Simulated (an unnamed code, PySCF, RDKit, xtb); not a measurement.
**Isomers of CH3F3Hf, a sample narrowed down**

Which of a sample of isomers of CH3F3Hf is the most stable in the gas at 298.15 K, and what are its properties? The sample is small against all isomers, and the most stable one of this formula need not be in it. One structure proposed beforehand is put among the starts (marked given), to see whether the search confirms or beats it.

The funnel: GFN2-xTB relaxations, single points with a density functional, relaxations at PBE0-D4/def2-SVP, harmonic vibrations, and a last energy at a higher level. All values are calculated.

1 further run of the same task is left out (set aside as unsound or not needed).

## Step 1: Drawing up candidates

Isomers were drawn by moving bonds and hydrogen atoms under normal valences; this is a sample, not all of them. O–O, O–halogen and N–halogen bonds and N–N–N chains are not drawn. That gives 1 candidate.

```csv
label,SMILES,spin
c024,[CH3][Hf]([F])([F])[F],singlet
```

Candidates are built by distance geometry, with a force field where one applies, in up to four conformers (letters a to d). 6 more come from a given structure, shaken or with two atoms exchanged.

## Step 2: First filter: tight binding

All 10 starts are relaxed the same way. One of them, c024b (drawn by moving bonds, embedded by distance geometry), in full:

File start.xyz:

```xyz
8
c024b
C     -1.826944    -0.237974    -1.325073
F      0.347427     3.269588     0.086423
F      1.673926     0.333978    -0.993062
F     -1.156073     0.829658     2.068618
Hf    -0.452059     1.323847    -0.278278
H     -2.177842    -0.101473    -2.365336
H     -2.711089    -0.438478    -0.611504
H     -1.314307    -1.280070    -1.350923
```

The run is started by

```console
$ xtb start.xyz --gfn 2 --opt
```

The log of the run, cut to the lines that bear on the results:

```text
* xtb version 6.7.1
[...]
          :  # basis functions                  29          :
[...]
          :  # electrons                        32          :
[...]
          :  Hamiltonian                  GFN2-xTB          :
[...]
          :  net charge                          0          :
          :  unpaired electrons                  0          :
[...]
   *** convergence criteria satisfied after 53 iterations ***
[...]
   *** GEOMETRY OPTIMIZATION CONVERGED AFTER 17 ITERATIONS ***
[...]
   *** convergence criteria satisfied after 3 iterations ***
[...]
         ::                     SUMMARY                     ::
         :::::::::::::::::::::::::::::::::::::::::::::::::::::
         :: total energy             -19.598745343631 Eh    ::
         :: gradient norm              0.000326228807 Eh/a0 ::
         :: HOMO-LUMO gap              4.118877889892 eV    ::
         ::.................................................::
         :: SCC energy               -19.669897003704 Eh    ::
         :: -> isotropic ES            0.021635749653 Eh    ::
         :: -> anisotropic ES         -0.006679070592 Eh    ::
         :: -> anisotropic XC         -0.003000190032 Eh    ::
         :: -> dispersion             -0.002782685049 Eh    ::
         :: repulsion energy           0.071151660073 Eh    ::
         :: add. restraining           0.000000000000 Eh    ::
         :: total charge               0.000000000000 e     ::
         :::::::::::::::::::::::::::::::::::::::::::::::::::::
[...]
        16        2.0000           -0.4309134             -11.7258 (HOMO)
        17                         -0.2795475              -7.6069 (LUMO)
[...]
     #   Z          covCN         q      C6AA      α(0)
     1   6          3.570    -0.313    28.082     7.711
     2   9          0.638    -0.410    13.682     4.365
     3   9          0.638    -0.410    13.682     4.365
     4   9          0.638    -0.410    13.679     4.365
     5  72          2.724     1.219   129.768    24.633
     6   1          0.926     0.108     1.713     2.047
     7   1          0.927     0.108     1.711     2.045
     8   1          0.926     0.108     1.713     2.046
[...]
     #   Z sym  total        # sym  WBO       # sym  WBO       # sym  WBO
 ---------------------------------------------------------------------------
     1   6      3.869 --     5      0.926     8      0.909     6      0.909
                             7      0.908
     2   9      1.012 --     5      0.829
     3   9      1.012 --     5      0.829
     4   9      1.013 --     5      0.830
     5  72      3.623 --     1      0.926     4      0.830     2      0.829
                             3      0.829
     6   1      0.988 --     1      0.909
     7   1      0.988 --     1      0.908
     8   1      0.988 --     1      0.909
 ---------------------------------------------------------------------------
[...]
molecular dipole:
                 x           y           z       tot (Debye)
 q only:       -1.300      -1.002      -1.034
   full:       -0.959      -0.740      -0.768       3.646
molecular quadrupole (traceless):
[...]
          | TOTAL ENERGY              -19.598745343631 Eh   |
          | GRADIENT NORM               0.000326228807 Eh/α |
          | HOMO-LUMO GAP               4.118877889892 eV   |
           -------------------------------------------------
[...]
```

## Step 3: The minima found

9 of the 10 relaxations converged; 6 ended on a minimum already found. 3 distinct structures remain:

```csv
label,start,SMILES after,spin,energy (kcal/mol)
c756,altered,[CH3][Hf]([F])([F])[F],singlet,0.0
c138,altered,[CH2][HfH]([F])([F])[F] ‡,triplet,78.1
c292,altered,[CH3][Hf]([F])([F])[F] ‡,triplet,87.2
```

‡ marks the bonded skeleton alone, with all bonds drawn single: no Lewis structure was assigned that passes a check against the bond lengths.

GFN2-xTB has no spin polarisation, so it can't rank spin states and is rough for open shells.

## Step 4: Screening with a density functional

A choice of the minima (the low ones first, few conformers of a pattern, up to a cap) and the lowest that fell apart get a single point at r2SCAN-D4/def2-SVP on the tight-binding geometry. The lowest singlets are also tried as triplets at the same geometry (label ending in t). The first, c756:

File input.yaml:

```yaml
crystal:
  periodic: [false, false, false]
  atoms:
    - symbol: C
      position_ang: [-0.125333, -0.677488, 0.982908]
    - symbol: F
      position_ang: [-1.472651, 1.446022, -1.263042]
    - symbol: F
      position_ang: [0.595414, -0.446139, -2.303024]
    - symbol: F
      position_ang: [1.412582, 1.877629, -0.603603]
    - symbol: Hf
      position_ang: [0.106979, 0.563316, -0.813361]
    - symbol: H
      position_ang: [0.445911, -0.301486, 1.846201]
    - symbol: H
      position_ang: [0.208224, -1.716257, 0.831959]
    - symbol: H
      position_ang: [-1.171126, -0.745598, 1.321961]
basis:
  gaussian: {orbitals: def2-SVP}
hamiltonian: {xc: {name: r2SCAN}, dispersion: d4}
scf: {lower_state_search: off}
output: {orbitals: {seedname: orbitals}}
```

The run is started by

```console
$ dft run input.yaml --threads 2 --pin off --max-ram 5220MiB --events-out events.jsonl --progress --plain --runs-dir runs
```

The log of the run, cut to the lines that bear on the results:

```text
Warning: RAYON_NUM_THREADS=2 ignored (pool sized by the plan → 2); use --threads N
Functional definition: r2SCAN
  name "r2SCAN"
[...]
1090 factors; their error is unknown
[...]
mean field -10539.56553710 eV, -387.3218895145 hartree, gradient 5.7e-6 eV, S^2 0.000000; 0 other end points of the search recorded, 0 dependent functions left out
reference -10539.56556447 eV, -387.3218905200 hartree; 24, 24 occupied and 79, 79 virtual orbitals, 1090 factors
Total energy: -10539.59498326 eV, -387.3229716408 hartree
Checks for a lower state left out: stability, starts, cluster_reference, orbital_swaps, neighbouring_geometries, increment
```

It took 2.5 s on 2 threads of Arm Neoverse V1, shared host.

Relative energies in kcal/mol, each column from its lowest structure that stays in one piece:

```csv
label,SMILES,spin,GFN2-xTB,r2SCAN-D4/def2-SVP
c756,[CH3][Hf]([F])([F])[F],singlet,0.0,0.0
c292,[CH3][Hf]([F])([F])[F] ‡,triplet,87.2,83.7
c138,[CH2][HfH]([F])([F])[F] ‡,triplet,78.1,113.4
c756t,[CH3][Hf]([F])([F])[F],triplet,–,138.8
```

‡ marks the bonded skeleton alone, with all bonds drawn single: no Lewis structure was assigned that passes a check against the bond lengths.

## Step 5: Third filter: density-functional geometries

3 candidates are relaxed at PBE0-D4/def2-SVP (chosen among the lowest in one piece, with other spins of them). The first, c756:

File input.yaml:

```yaml
crystal:
  periodic: [false, false, false]
  atoms:
    - {symbol: C, position_ang: [-0.125333, -0.677488, 0.982908]}
    - {symbol: F, position_ang: [-1.472651, 1.446022, -1.263042]}
    - {symbol: F, position_ang: [0.595414, -0.446139, -2.303024]}
    - {symbol: F, position_ang: [1.412582, 1.877629, -0.603603]}
    - {symbol: Hf, position_ang: [0.106979, 0.563316, -0.813361]}
    - {symbol: H, position_ang: [0.445911, -0.301486, 1.846201]}
    - {symbol: H, position_ang: [0.208224, -1.716257, 0.831959]}
    - {symbol: H, position_ang: [-1.171126, -0.745598, 1.321961]}
basis:
  gaussian:
    orbitals: def2-SVP
scf:
  lower_state_search: off
total_charge: 0
relax:
  f_tol: 0.003
hamiltonian:
  xc: {name: PBE0}
  dispersion: d4
```

The run is started by

```console
$ dft run input.yaml --threads 2 --pin off --max-ram 5220MiB --events-out events.jsonl --progress --plain --runs-dir runs
```

The log of the run, cut to the lines that bear on the results:

```text
Warning: RAYON_NUM_THREADS=2 ignored (pool sized by the plan → 2); use --threads N
[...]
Functional definition: PBE0
  name "PBE0"
[...]
1084 factors; integrals over basis functions are off by at most 3.7e-4 eV
[...]
mean field -10533.48516065 eV, -387.0984398013 hartree, gradient 5.1e-6 eV, S^2 0.000000; 0 other end points of the search recorded, 0 dependent functions left out
[...]
reference -10533.48521675 eV, -387.0984418628 hartree; 24, 24 occupied and 79, 79 virtual orbitals, 1084 factors
relax step   1: F+E_penalty+E_count = -10533.58639077 eV  Δ(F+E_penalty+E_count) = +0.000e0 eV  max|allowed force component| = 1.286e0 eV/Å  Δτ_max = 0.0000 Å  (14 SCF iters, accepted)
[...]
relax step   5: F+E_penalty+E_count = -10533.75405587 eV  Δ(F+E_penalty+E_count) = +7.354e-3 eV  max|allowed force component| = 5.903e-1 eV/Å  Δτ_max = 0.1955 Å  (18 SCF iters, rejected (line search))
[...]
Total energy: -10533.79662888 eV, -387.1098860474 hartree
Atom 0 at    -0.119365    -0.640916     0.928775 Å, force     0.000009     0.000045    -0.000022 eV/Å
Atom 1 at    -1.448429     1.697513    -0.921433 Å, force     0.000039    -0.000033     0.000036 eV/Å
Atom 2 at     0.218022    -0.637297    -2.318285 Å, force    -0.000007     0.000006    -0.000004 eV/Å
Atom 3 at     1.722947     1.584194    -0.592263 Å, force    -0.000030    -0.000029     0.000025 eV/Å
Atom 4 at     0.111510     0.598687    -0.867520 Å, force     0.000002     0.000043    -0.000114 eV/Å
Atom 5 at    -0.191409    -0.019026     1.838600 Å, force    -0.000019     0.000002     0.000051 eV/Å
Atom 6 at     0.739233    -1.323438     1.057978 Å, force     0.000012    -0.000011     0.000020 eV/Å
Atom 7 at    -1.032508    -1.259717     0.874147 Å, force    -0.000007    -0.000023     0.000009 eV/Å
Dipole moment:    -0.022749    -0.122077     0.176901 e Å
Checks for a lower state left out: stability, starts, cluster_reference, orbital_swaps, neighbouring_geometries, increment
```

Wall time 38 s (2 threads of Arm Neoverse V1, shared host).

Energy change by step (eV): 0.0000, -0.1558, -0.1730, -0.1750, -0.1677, -0.1806, -0.1865, -0.1845, -0.1925, -0.1977, -0.2017, -0.2069, -0.2094, -0.2100, -0.2102, -0.2102, -0.2102.

After the run. Bond lengths: C1–Hf5 2.195 Å, F2–Hf5 1.909 Å, F3–Hf5 1.909 Å, F4–Hf5 1.909 Å, C1–H6 1.104 Å, C1–H7 1.104 Å, C1–H8 1.104 Å. Some angles: C1–Hf5–F2 105.2°, C1–Hf5–F3 105.2°, C1–Hf5–F4 105.2°, F2–Hf5–F3 113.4°, F2–Hf5–F4 113.4°, F3–Hf5–F4 113.4°, Hf5–C1–H6 111.3°, Hf5–C1–H7 111.3°, Hf5–C1–H8 111.3°, H6–C1–H7 107.6°.

## Step 6: Ranking at PBE0-D4/def2-SVP

```csv
label,spin,r2SCAN-D4/def2-SVP (kcal/mol),"PBE0-D4/def2-SVP, relaxed (kcal/mol)",time,note
c756,singlet,0.0,0.0,38 s,
c292,triplet,83.7,74.4,53 s,rearranged to [CH3].[F][Hf]([F])[F] ‡
c138,triplet,113.4,74.4,1.8 min,same minimum as c292
```

‡ marks the bonded skeleton alone, with all bonds drawn single: no Lewis structure was assigned that passes a check against the bond lengths.

c756: Bond lengths: C1–Hf5 2.195 Å, F2–Hf5 1.909 Å, F3–Hf5 1.909 Å, F4–Hf5 1.909 Å, C1–H6 1.104 Å, C1–H7 1.104 Å, C1–H8 1.104 Å. Some angles: C1–Hf5–F2 105.2°, C1–Hf5–F3 105.2°, C1–Hf5–F4 105.2°, F2–Hf5–F3 113.4°, F2–Hf5–F4 113.4°, F3–Hf5–F4 113.4°, Hf5–C1–H6 111.3°, Hf5–C1–H7 111.3°, Hf5–C1–H8 111.3°, H6–C1–H7 107.6°.

c292: Bond lengths: F2–Hf5 1.920 Å, F3–Hf5 1.907 Å, F4–Hf5 1.920 Å, C1–H6 1.092 Å, C1–H7 1.092 Å, C1–H8 1.092 Å. Angles: F2–Hf5–F3 114.3°, F2–Hf5–F4 129.6°, F3–Hf5–F4 114.3°, H6–C1–H7 118.8°, H6–C1–H8 118.9°, H7–C1–H8 120.2°.

c138: Bond lengths: F2–Hf5 1.920 Å, F3–Hf5 1.920 Å, F4–Hf5 1.907 Å, C1–H6 1.093 Å, C1–H7 1.091 Å, C1–H8 1.091 Å. Angles: F2–Hf5–F3 129.1°, F2–Hf5–F4 114.6°, F3–Hf5–F4 114.6°, H6–C1–H7 119.1°, H6–C1–H8 119.2°, H7–C1–H8 120.3°.

## Step 7: Vibrations and thermal terms

Harmonic vibrations at PBE0-D4/def2-SVP test each finalist and give the zero-point energy and the thermal terms. The first, c756:

File input.yaml:

```yaml
crystal:
  periodic: [false, false, false]
  atoms:
    - {symbol: C, position_ang: [-0.119365, -0.640916, 0.928775]}
    - {symbol: F, position_ang: [-1.448429, 1.697513, -0.921433]}
    - {symbol: F, position_ang: [0.218022, -0.637297, -2.318285]}
    - {symbol: F, position_ang: [1.722947, 1.584194, -0.592263]}
    - {symbol: Hf, position_ang: [0.111510, 0.598687, -0.867520]}
    - {symbol: H, position_ang: [-0.191409, -0.019026, 1.838600]}
    - {symbol: H, position_ang: [0.739233, -1.323438, 1.057978]}
    - {symbol: H, position_ang: [-1.032508, -1.259717, 0.874147]}
basis:
  gaussian:
    orbitals: def2-SVP
hamiltonian:
  xc: pbe0
  dispersion: d4
scf:
  lower_state_search: "off"
phonons: {}
```

The run is started by

```console
$ dft run input.yaml --threads 2 --pin off --max-ram 5220MiB --events-out events.jsonl --progress --plain --runs-dir runs
```

The log of the run, cut to the lines that bear on the results:

```text
Warning: RAYON_NUM_THREADS=2 ignored (pool sized by the plan → 2); use --threads N
[... 2 set-up lines as earlier in the session ...]
[...]
1084 factors; integrals over basis functions are off by at most 3.3e-4 eV
[...]
mean field -10533.69489304 eV, -387.1061473245 hartree, gradient 5.9e-6 eV, S^2 0.000000; 0 other end points of the search recorded, 0 dependent functions left out
[...]
reference -10533.69495042 eV, -387.1061494329 hartree; 24, 24 occupied and 79, 79 virtual orbitals, 1084 factors
[...]
1084 factors; integrals over basis functions are off by at most 3.3e-4 eV
mean field -10533.69474288 eV, -387.1061418062 hartree, gradient 7.8e-7 eV, S^2 0.000000; 0 other end points of the search recorded, 0 dependent functions left out
[...]
reference -10533.69480026 eV, -387.1061439146 hartree; 24, 24 occupied and 79, 79 virtual orbitals, 1084 factors
[...]
Atom 1 at    -1.448429     1.697513    -0.921433 Å, force    -0.000061    -0.000024    -0.000109 eV/Å
Atom 2 at     0.218022    -0.637297    -2.318285 Å, force    -0.000005     0.000199    -0.000103 eV/Å
Atom 3 at     1.722947     1.584194    -0.592263 Å, force     0.000019    -0.000130    -0.000001 eV/Å
Atom 4 at     0.111510     0.598687    -0.867520 Å, force    -0.000025    -0.000126     0.000085 eV/Å
Atom 5 at    -0.191409    -0.019026     1.838600 Å, force    -0.000006     0.000013     0.000048 eV/Å
Atom 6 at     0.739233    -1.323438     1.057978 Å, force     0.000042    -0.000000     0.000046 eV/Å
Atom 7 at    -1.032508    -1.259717     0.874147 Å, force     0.000011    -0.000001     0.000021 eV/Å
Dipole moment:    -0.022748    -0.122078     0.176901 e Å
Vibrations: 127.32 142.40 142.47 144.70 155.80 155.91 519.97 546.39 546.50 671.96 674.99 675.03 1191.02 1400.76 1400.85 3028.91 3136.04 3136.07 cm⁻¹, zero-point energy 1.103279 eV
Checks for a lower state left out: stability, starts, cluster_reference, orbital_swaps, neighbouring_geometries, increment
```

Wall time 1.7 min (2 threads of Arm Neoverse V1, shared host).

## Step 8: Zero-point energy and free-energy terms

At 298.15 K and 1 atm, ideal gas, rigid rotor and harmonic oscillator:

```csv
label,SMILES,spin,point group,lowest mode (cm⁻¹),zero-point (kcal/mol),G − E (kcal/mol)
c756,[CH3][Hf]([F])([F])[F],singlet,C3v,127,25.4,5.0
c292,[CH3].[F][Hf]([F])[F] ‡,triplet,C1,28,23.4,-0.9
```

‡ marks the bonded skeleton alone, with all bonds drawn single: no Lewis structure was assigned that passes a check against the bond lengths.

## Step 9: The final energy

Each finalist gets a single point at CCSD(T)/def2-SVP + MP2/def2-TZVPP - MP2/def2-SVP.

c756, CCSD(T)/def2-SVP:

File input.yaml:

```yaml
crystal:
  periodic: [false, false, false]
  atoms:
    - symbol: C
      position_ang: [-0.119365, -0.640916, 0.928775]
    - symbol: F
      position_ang: [-1.448429, 1.697513, -0.921433]
    - symbol: F
      position_ang: [0.218022, -0.637297, -2.318285]
    - symbol: F
      position_ang: [1.722947, 1.584194, -0.592263]
    - symbol: Hf
      position_ang: [0.111510, 0.598687, -0.867520]
    - symbol: H
      position_ang: [-0.191409, -0.019026, 1.838600]
    - symbol: H
      position_ang: [0.739233, -1.323438, 1.057978]
    - symbol: H
      position_ang: [-1.032508, -1.259717, 0.874147]
basis:
  gaussian:
    orbitals: def2-SVP
correlation:
  method: ccsd_t
  frozen_orbitals: {C: 1, F: 1, H: 0, Hf: 0}
```

The run is started by

```console
$ dft run input.yaml --threads 2 --pin off --max-ram 5220MiB --events-out events.jsonl --progress --plain --runs-dir runs
```

The log of the run, cut to the lines that bear on the results:

```text
Warning: RAYON_NUM_THREADS=2 ignored (pool sized by the plan → 2); use --threads N
Functional definition: HF
  name "HF"
[...]
1008 factors; integrals over basis functions are off by at most 7.7e-4 eV
[...]
mean field -10487.05116559 eV, -385.3920219569 hartree, gradient 4.3e-6 eV, S^2 0.000000; 0 other end points of the search recorded, 0 dependent functions left out
4 core orbitals not correlated: weight in the atoms' cores, before any rotation towards them, 1.000 or more for the frozen orbitals, at most 0.000 for the correlated occupied ones
reference -10487.05116559 eV, -385.3920219569 hartree; 20, 20 occupied and 79, 79 virtual orbitals, 1008 factors
second order -25.38074049 eV of doubles, -0.00000000 eV of singles
cycle   1  -24.99916848 eV  change    3.8e-1 eV  update   1.6e-1
[...]
cycle   9  -25.79810009 eV  change   -2.3e-5 eV  update   2.4e-5
perturbative correction -0.60115634 eV, -0.0220920881 hartree
Total energy: -10513.45042203 eV, -386.3621767368 hartree
```

Run time: 17 s. Hardware: 2 threads of Arm Neoverse V1, shared host; peak memory 0.56 GiB.

## Step 10: c756 at MP2/def2-TZVPP

File input.yaml:

```yaml
crystal:
  periodic: [false, false, false]
  atoms:
    - {symbol: C, position_ang: [-0.119365, -0.640916, 0.928775]}
    - {symbol: F, position_ang: [-1.448429, 1.697513, -0.921433]}
    - {symbol: F, position_ang: [0.218022, -0.637297, -2.318285]}
    - {symbol: F, position_ang: [1.722947, 1.584194, -0.592263]}
    - {symbol: Hf, position_ang: [0.111510, 0.598687, -0.867520]}
    - {symbol: H, position_ang: [-0.191409, -0.019026, 1.838600]}
    - {symbol: H, position_ang: [0.739233, -1.323438, 1.057978]}
    - {symbol: H, position_ang: [-1.032508, -1.259717, 0.874147]}
basis:
  gaussian: {orbitals: def2-TZVPP}
correlation: {method: mp2, frozen_orbitals: {C: 1, F: 1, H: 0, Hf: 0}}
```

The run is started by

```console
$ dft run input.yaml --threads 2 --pin off --max-ram 5220MiB --events-out events.jsonl --progress --plain --runs-dir runs
```

The log of the run:

```text
Warning: RAYON_NUM_THREADS=2 ignored (pool sized by the plan → 2); use --threads N
[... 2 set-up lines as earlier in the session ...]
  exchange = exact_x
  correlation = 0
1401 factors; integrals over basis functions are off by at most 1.1e-3 eV
mean field evaluation 1: about -10492.7650 eV, gradient 6.0e1 eV
mean field evaluation 2: about -10492.8612 eV, gradient 6.0e1 eV
mean field evaluation 4: about -10499.0692 eV, gradient 3.2e0 eV
mean field evaluation 8: about -10499.1456 eV, gradient 3.5e-1 eV
mean field -10499.14635413 eV, -385.8365119372 hartree, gradient 8.2e-6 eV, S^2 0.000000; 0 other end points of the search recorded, 0 dependent functions left out
4 core orbitals not correlated: weight in the atoms' cores, before any rotation towards them, 1.000 or more for the frozen orbitals, at most 0.000 for the correlated occupied ones
reference -10499.14635413 eV, -385.8365119372 hartree; 20, 20 occupied and 198, 198 virtual orbitals, 1401 factors
second order -34.11186936 eV of doubles, -0.00000000 eV of singles
Total energy: -10533.25822349 eV, -387.0901000143 hartree
```

Run time: 4.2 s. Hardware: 2 threads of Arm Neoverse V1, shared host.

(Part 1 of 2 ends here.)
